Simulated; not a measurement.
# HfF+: the potential curve near its minimum, part 2 of 3

Aim: the potential curve near its minimum, for HfF+, with the cost of each level. Charge +1.

Gaussian bases.

## 13. Bond length 1.576 Å, PBE-D4/def2-QZVPP

input.yaml reads:

```yaml
crystal:
  periodic: [false, false, false]
  atoms:
    - { symbol: F, position_ang: [0.0, 0.0, 0.0] }
    - { symbol: Hf, position_ang: [0.0, 0.0, 1.576] }
total_charge: 1
basis:
  gaussian: { orbitals: def2-QZVPP.json }
hamiltonian:
  xc: pbe
  dispersion: d4
```

On the command line:

```sh
> dft run input.yaml --threads 2 --pin off --max-ram 5120MiB --backend cpu --events-out ev --progress --plain --runs-dir out
```

What it wrote (excerpt; [...] marks lines left out):

```text
Warning: RAYON_NUM_THREADS=2 ignored (pool sized by the plan → 2); use --threads N
[...]
Functional definition: PBE
[...]
592 factors; their error is unknown
[...]
mean field -4013.38061263 eV, -147.4890171471 hartree, gradient 3.1e-5 eV, S^2 0.000000; 4 other end points of the search recorded, 0 dependent functions left out
reference -4013.38064538 eV, -147.4890183506 hartree; 10, 10 occupied and 128, 128 virtual orbitals, 592 factors
Total energy: -4013.40157624 eV, -147.4897875454 hartree
```

Run time: 3 s. Hardware: 2 threads of Intel Xeon Platinum 8259CL at 2.50GHz (Skylake/Cascade Lake), shared host; peak memory 0.2 GiB.

## 14. Bond length 1.6476 Å, PBE-D4/def2-QZVPP

input.yaml, as its differences from that of step 13:

```diff
@@ -4,3 +4,3 @@
     - { symbol: F, position_ang: [0.0, 0.0, 0.0] }
-    - { symbol: Hf, position_ang: [0.0, 0.0, 1.576] }
+    - { symbol: Hf, position_ang: [0.0, 0.0, 1.6476] }
 total_charge: 1
```

On the command line:

```sh
> dft run input.yaml --threads 2 --pin off --max-ram 5120MiB --backend cpu --events-out ev --progress --plain --runs-dir out
```

What it wrote (excerpt; [...] marks lines left out):

```text
Warning: RAYON_NUM_THREADS=2 ignored (pool sized by the plan → 2); use --threads N
[...]
Functional definition: PBE
[...]
592 factors; their error is unknown
[...]
mean field -4014.23590269 eV, -147.5204484769 hartree, gradient 4.7e-5 eV, S^2 0.000000; 4 other end points of the search recorded, 0 dependent functions left out
reference -4014.23593521 eV, -147.5204496721 hartree; 10, 10 occupied and 128, 128 virtual orbitals, 592 factors
Total energy: -4014.25667039 eV, -147.5212116758 hartree
```

Wall time 2.5 s (2 threads of Intel Xeon Platinum 8259CL at 2.50GHz (Skylake/Cascade Lake), shared host); peak memory 0.2 GiB.

## 15. Bond length 1.7103 Å, PBE-D4/def2-QZVPP

input.yaml, as its differences from that of step 14:

```diff
@@ -4,3 +4,3 @@
     - { symbol: F, position_ang: [0.0, 0.0, 0.0] }
-    - { symbol: Hf, position_ang: [0.0, 0.0, 1.6476] }
+    - { symbol: Hf, position_ang: [0.0, 0.0, 1.7103] }
 total_charge: 1
```

On the command line:

```sh
> dft run input.yaml --threads 2 --pin off --max-ram 5120MiB --backend cpu --events-out ev --progress --plain --runs-dir out
```

What it wrote (excerpt; [...] marks lines left out):

```text
Warning: RAYON_NUM_THREADS=2 ignored (pool sized by the plan → 2); use --threads N
[...]
Functional definition: PBE
[...]
592 factors; their error is unknown
[...]
mean field -4014.64098742 eV, -147.5353350663 hartree, gradient 4.4e-5 eV, S^2 0.000000; 4 other end points of the search recorded, 0 dependent functions left out
reference -4014.64101979 eV, -147.5353362557 hartree; 10, 10 occupied and 128, 128 virtual orbitals, 592 factors
Total energy: -4014.66159577 eV, -147.5360924092 hartree
```

Run time: 2.5 s. Hardware: 2 threads of Intel Xeon Platinum 8259CL at 2.50GHz (Skylake/Cascade Lake), shared host; peak memory 0.2 GiB.

## 16. Bond length 1.7551 Å, PBE-D4/def2-QZVPP

input.yaml, as its differences from that of step 15:

```diff
@@ -4,3 +4,3 @@
     - { symbol: F, position_ang: [0.0, 0.0, 0.0] }
-    - { symbol: Hf, position_ang: [0.0, 0.0, 1.7103] }
+    - { symbol: Hf, position_ang: [0.0, 0.0, 1.7551] }
 total_charge: 1
```

On the command line:

```sh
> dft run input.yaml --threads 2 --pin off --max-ram 5120MiB --backend cpu --events-out ev --progress --plain --runs-dir out
```

What it wrote (excerpt; [...] marks lines left out):

```text
Warning: RAYON_NUM_THREADS=2 ignored (pool sized by the plan → 2); use --threads N
[...]
Functional definition: PBE
[...]
592 factors; their error is unknown
[...]
mean field -4014.78278423 eV, -147.5405460030 hartree, gradient 2.4e-5 eV, S^2 0.000000; 4 other end points of the search recorded, 0 dependent functions left out
reference -4014.78281650 eV, -147.5405471887 hartree; 10, 10 occupied and 128, 128 virtual orbitals, 592 factors
Total energy: -4014.80328477 eV, -147.5412993838 hartree
```

It took 2.6 s on 2 threads of Intel Xeon Platinum 8259CL at 2.50GHz (Skylake/Cascade Lake), shared host; peak memory 0.2 GiB.

## 17. Bond length 1.7909 Å, PBE-D4/def2-QZVPP

input.yaml, as its differences from that of step 16:

```diff
@@ -4,3 +4,3 @@
     - { symbol: F, position_ang: [0.0, 0.0, 0.0] }
-    - { symbol: Hf, position_ang: [0.0, 0.0, 1.7551] }
+    - { symbol: Hf, position_ang: [0.0, 0.0, 1.7909] }
 total_charge: 1
```

On the command line:

```sh
> dft run input.yaml --threads 2 --pin off --max-ram 5120MiB --backend cpu --events-out ev --progress --plain --runs-dir out
```

What it wrote (excerpt; [...] marks lines left out):

```text
Warning: RAYON_NUM_THREADS=2 ignored (pool sized by the plan → 2); use --threads N
[...]
Functional definition: PBE
[...]
592 factors; their error is unknown
[...]
mean field -4014.82631349 eV, -147.5421456739 hartree, gradient 4.7e-5 eV, S^2 0.000000; 4 other end points of the search recorded, 0 dependent functions left out
reference -4014.82634568 eV, -147.5421468566 hartree; 10, 10 occupied and 128, 128 virtual orbitals, 592 factors
Total energy: -4014.84673109 eV, -147.5428960066 hartree
```

Wall time 2.8 s (2 threads of Intel Xeon Platinum 8259CL at 2.50GHz (Skylake/Cascade Lake), shared host); peak memory 0.2 GiB.

## 18. Bond length 1.8356 Å, PBE-D4/def2-QZVPP

input.yaml, as its differences from that of step 17:

```diff
@@ -4,3 +4,3 @@
     - { symbol: F, position_ang: [0.0, 0.0, 0.0] }
-    - { symbol: Hf, position_ang: [0.0, 0.0, 1.7909] }
+    - { symbol: Hf, position_ang: [0.0, 0.0, 1.8356] }
 total_charge: 1
```

On the command line:

```sh
> dft run input.yaml --threads 2 --pin off --max-ram 5120MiB --backend cpu --events-out ev --progress --plain --runs-dir out
```

What it wrote (excerpt; [...] marks lines left out):

```text
Warning: RAYON_NUM_THREADS=2 ignored (pool sized by the plan → 2); use --threads N
[...]
Functional definition: PBE
[...]
592 factors; their error is unknown
[...]
mean field -4014.81023534 eV, -147.5415548128 hartree, gradient 3.7e-5 eV, S^2 0.000000; 4 other end points of the search recorded, 0 dependent functions left out
reference -4014.81026741 eV, -147.5415559913 hartree; 10, 10 occupied and 128, 128 virtual orbitals, 592 factors
Total energy: -4014.83055298 eV, -147.5423014720 hartree
```

Run time: 2.7 s. Hardware: 2 threads of Intel Xeon Platinum 8259CL at 2.50GHz (Skylake/Cascade Lake), shared host; peak memory 0.2 GiB.

## 19. Bond length 1.8894 Å, PBE-D4/def2-QZVPP

input.yaml, as its differences from that of step 18:

```diff
@@ -4,3 +4,3 @@
     - { symbol: F, position_ang: [0.0, 0.0, 0.0] }
-    - { symbol: Hf, position_ang: [0.0, 0.0, 1.8356] }
+    - { symbol: Hf, position_ang: [0.0, 0.0, 1.8894] }
 total_charge: 1
```

On the command line:

```sh
> dft run input.yaml --threads 2 --pin off --max-ram 5120MiB --backend cpu --events-out ev --progress --plain --runs-dir out
```

What it wrote (excerpt; [...] marks lines left out):

```text
Warning: RAYON_NUM_THREADS=2 ignored (pool sized by the plan → 2); use --threads N
[...]
Functional definition: PBE
[...]
592 factors; their error is unknown
[...]
mean field -4014.70878367 eV, -147.5378265324 hartree, gradient 6.1e-5 eV, S^2 0.000000; 4 other end points of the search recorded, 0 dependent functions left out
reference -4014.70881558 eV, -147.5378277052 hartree; 10, 10 occupied and 128, 128 virtual orbitals, 592 factors
Total energy: -4014.72898581 eV, -147.5385689473 hartree
```

Run time: 3.1 s. Hardware: 2 threads of Intel Xeon Platinum 8259CL at 2.50GHz (Skylake/Cascade Lake), shared host; peak memory 0.22 GiB.

## 20. Bond length 1.9521 Å, PBE-D4/def2-QZVPP

input.yaml, as its differences from that of step 19:

```diff
@@ -4,3 +4,3 @@
     - { symbol: F, position_ang: [0.0, 0.0, 0.0] }
-    - { symbol: Hf, position_ang: [0.0, 0.0, 1.8894] }
+    - { symbol: Hf, position_ang: [0.0, 0.0, 1.9521] }
 total_charge: 1
```

On the command line:

```sh
> dft run input.yaml --threads 2 --pin off --max-ram 5120MiB --backend cpu --events-out ev --progress --plain --runs-dir out
```

What it wrote (excerpt; [...] marks lines left out):

```text
Warning: RAYON_NUM_THREADS=2 ignored (pool sized by the plan → 2); use --threads N
[...]
Functional definition: PBE
[...]
592 factors; their error is unknown
[...]
mean field -4014.50623644 eV, -147.5303830590 hartree, gradient 2.4e-5 eV, S^2 0.000000; 4 other end points of the search recorded, 0 dependent functions left out
reference -4014.50626817 eV, -147.5303842250 hartree; 10, 10 occupied and 128, 128 virtual orbitals, 592 factors
Total energy: -4014.52631008 eV, -147.5311207517 hartree
```

It took 3.6 s on 2 threads of Intel Xeon Platinum 8259CL at 2.50GHz (Skylake/Cascade Lake), shared host; peak memory 0.22 GiB.

## 21. Bond length 2.0416 Å, PBE-D4/def2-QZVPP

input.yaml, as its differences from that of step 20:

```diff
@@ -4,3 +4,3 @@
     - { symbol: F, position_ang: [0.0, 0.0, 0.0] }
-    - { symbol: Hf, position_ang: [0.0, 0.0, 1.9521] }
+    - { symbol: Hf, position_ang: [0.0, 0.0, 2.0416] }
 total_charge: 1
```

On the command line:

```sh
> dft run input.yaml --threads 2 --pin off --max-ram 5120MiB --backend cpu --events-out ev --progress --plain --runs-dir out
```

What it wrote (excerpt; [...] marks lines left out):

```text
Warning: RAYON_NUM_THREADS=2 ignored (pool sized by the plan → 2); use --threads N
[...]
Functional definition: PBE
[...]
592 factors; their error is unknown
[...]
mean field -4014.11214277 eV, -147.5159003840 hartree, gradient 2.2e-5 eV, S^2 0.000000; 4 other end points of the search recorded, 0 dependent functions left out
reference -4014.11217426 eV, -147.5159015411 hartree; 10, 10 occupied and 128, 128 virtual orbitals, 592 factors
Total energy: -4014.13204426 eV, -147.5166317501 hartree
```

Run time: 2.8 s. Hardware: 2 threads of Intel Xeon Platinum 8259CL at 2.50GHz (Skylake/Cascade Lake), shared host; peak memory 0.22 GiB.

## 22. Bond length 1.576 Å, r2SCAN-D4/def2-QZVPP

input.yaml reads:

```yaml
crystal:
  periodic: [false, false, false]
  atoms:
    - { symbol: F, position_ang: [0.0, 0.0, 0.0] }
    - { symbol: Hf, position_ang: [0.0, 0.0, 1.576] }
total_charge: 1
basis:
  gaussian: { orbitals: def2-QZVPP.json }
hamiltonian:
  xc: r2scan
  dispersion: d4
```

On the command line:

```sh
> dft run input.yaml --threads 2 --pin off --max-ram 5120MiB --backend cpu --events-out ev --progress --plain --runs-dir out
```

What it wrote (excerpt; [...] marks lines left out):

```text
Warning: RAYON_NUM_THREADS=2 ignored (pool sized by the plan → 2); use --threads N
[...]
Functional definition: r2SCAN
[...]
592 factors; their error is unknown
[...]
mean field -4014.47909174 eV, -147.5293855097 hartree, gradient 2.8e-5 eV, S^2 0.000000; 4 other end points of the search recorded, 0 dependent functions left out
reference -4014.47910091 eV, -147.5293858469 hartree; 10, 10 occupied and 128, 128 virtual orbitals, 592 factors
Total energy: -4014.48295036 eV, -147.5295273116 hartree
```

Wall time 4.7 s (2 threads of Intel Xeon Platinum 8259CL at 2.50GHz (Skylake/Cascade Lake), shared host); peak memory 0.22 GiB.

## 23. Bond length 1.6476 Å, r2SCAN-D4/def2-QZVPP

input.yaml, as its differences from that of step 22:

```diff
@@ -4,3 +4,3 @@
     - { symbol: F, position_ang: [0.0, 0.0, 0.0] }
-    - { symbol: Hf, position_ang: [0.0, 0.0, 1.576] }
+    - { symbol: Hf, position_ang: [0.0, 0.0, 1.6476] }
 total_charge: 1
```

On the command line:

```sh
> dft run input.yaml --threads 2 --pin off --max-ram 5120MiB --backend cpu --events-out ev --progress --plain --runs-dir out
```

What it wrote (excerpt; [...] marks lines left out):

```text
Warning: RAYON_NUM_THREADS=2 ignored (pool sized by the plan → 2); use --threads N
[...]
Functional definition: r2SCAN
[...]
592 factors; their error is unknown
[...]
mean field -4015.33545850 eV, -147.5608564077 hartree, gradient 1.5e-5 eV, S^2 0.000000; 4 other end points of the search recorded, 0 dependent functions left out
reference -4015.33546749 eV, -147.5608567381 hartree; 10, 10 occupied and 128, 128 virtual orbitals, 592 factors
Total energy: -4015.33928250 eV, -147.5609969370 hartree
```

Wall time 4.6 s (2 threads of Intel Xeon Platinum 8259CL at 2.50GHz (Skylake/Cascade Lake), shared host); peak memory 0.22 GiB.

## 24. Bond length 1.7103 Å, r2SCAN-D4/def2-QZVPP

input.yaml, as its differences from that of step 23:

```diff
@@ -4,3 +4,3 @@
     - { symbol: F, position_ang: [0.0, 0.0, 0.0] }
-    - { symbol: Hf, position_ang: [0.0, 0.0, 1.6476] }
+    - { symbol: Hf, position_ang: [0.0, 0.0, 1.7103] }
 total_charge: 1
```

On the command line:

```sh
> dft run input.yaml --threads 2 --pin off --max-ram 5120MiB --backend cpu --events-out ev --progress --plain --runs-dir out
```

What it wrote (excerpt; [...] marks lines left out):

```text
Warning: RAYON_NUM_THREADS=2 ignored (pool sized by the plan → 2); use --threads N
[...]
Functional definition: r2SCAN
[...]
592 factors; their error is unknown
[...]
mean field -4015.73643767 eV, -147.5755921205 hartree, gradient 1.9e-5 eV, S^2 0.000000; 4 other end points of the search recorded, 0 dependent functions left out
reference -4015.73644654 eV, -147.5755924464 hartree; 10, 10 occupied and 128, 128 virtual orbitals, 592 factors
Total energy: -4015.74023393 eV, -147.5757316304 hartree
```

Run time: 5 s. Hardware: 2 threads of Intel Xeon Platinum 8259CL at 2.50GHz (Skylake/Cascade Lake), shared host; peak memory 0.22 GiB.

## 25. Bond length 1.7551 Å, r2SCAN-D4/def2-QZVPP

input.yaml, as its differences from that of step 24:

```diff
@@ -4,3 +4,3 @@
     - { symbol: F, position_ang: [0.0, 0.0, 0.0] }
-    - { symbol: Hf, position_ang: [0.0, 0.0, 1.7103] }
+    - { symbol: Hf, position_ang: [0.0, 0.0, 1.7551] }
 total_charge: 1
```

On the command line:

```sh
> dft run input.yaml --threads 2 --pin off --max-ram 5120MiB --backend cpu --events-out ev --progress --plain --runs-dir out
```

What it wrote (excerpt; [...] marks lines left out):

```text
Warning: RAYON_NUM_THREADS=2 ignored (pool sized by the plan → 2); use --threads N
[...]
Functional definition: r2SCAN
[...]
592 factors; their error is unknown
[...]
mean field -4015.87283971 eV, -147.5806048031 hartree, gradient 1.6e-5 eV, S^2 0.000000; 4 other end points of the search recorded, 0 dependent functions left out
reference -4015.87284852 eV, -147.5806051268 hartree; 10, 10 occupied and 128, 128 virtual orbitals, 592 factors
Total energy: -4015.87661749 eV, -147.5807436340 hartree
```

It took 4.8 s on 2 threads of Intel Xeon Platinum 8259CL at 2.50GHz (Skylake/Cascade Lake), shared host; peak memory 0.22 GiB.

## 26. Bond length 1.7909 Å, r2SCAN-D4/def2-QZVPP

input.yaml, as its differences from that of step 25:

```diff
@@ -4,3 +4,3 @@
     - { symbol: F, position_ang: [0.0, 0.0, 0.0] }
-    - { symbol: Hf, position_ang: [0.0, 0.0, 1.7551] }
+    - { symbol: Hf, position_ang: [0.0, 0.0, 1.7909] }
 total_charge: 1
```

On the command line:

```sh
> dft run input.yaml --threads 2 --pin off --max-ram 5120MiB --backend cpu --events-out ev --progress --plain --runs-dir out
```

What it wrote (excerpt; [...] marks lines left out):

```text
Warning: RAYON_NUM_THREADS=2 ignored (pool sized by the plan → 2); use --threads N
[...]
Functional definition: r2SCAN
[...]
592 factors; their error is unknown
[...]
mean field -4015.91078722 eV, -147.5819993482 hartree, gradient 1.6e-5 eV, S^2 0.000000; 4 other end points of the search recorded, 0 dependent functions left out
reference -4015.91079599 eV, -147.5819996705 hartree; 10, 10 occupied and 128, 128 virtual orbitals, 592 factors
Total energy: -4015.91455098 eV, -147.5821376637 hartree
```

Wall time 4.9 s (2 threads of Intel Xeon Platinum 8259CL at 2.50GHz (Skylake/Cascade Lake), shared host); peak memory 0.22 GiB.

(Part 2 of 3 ends here.)
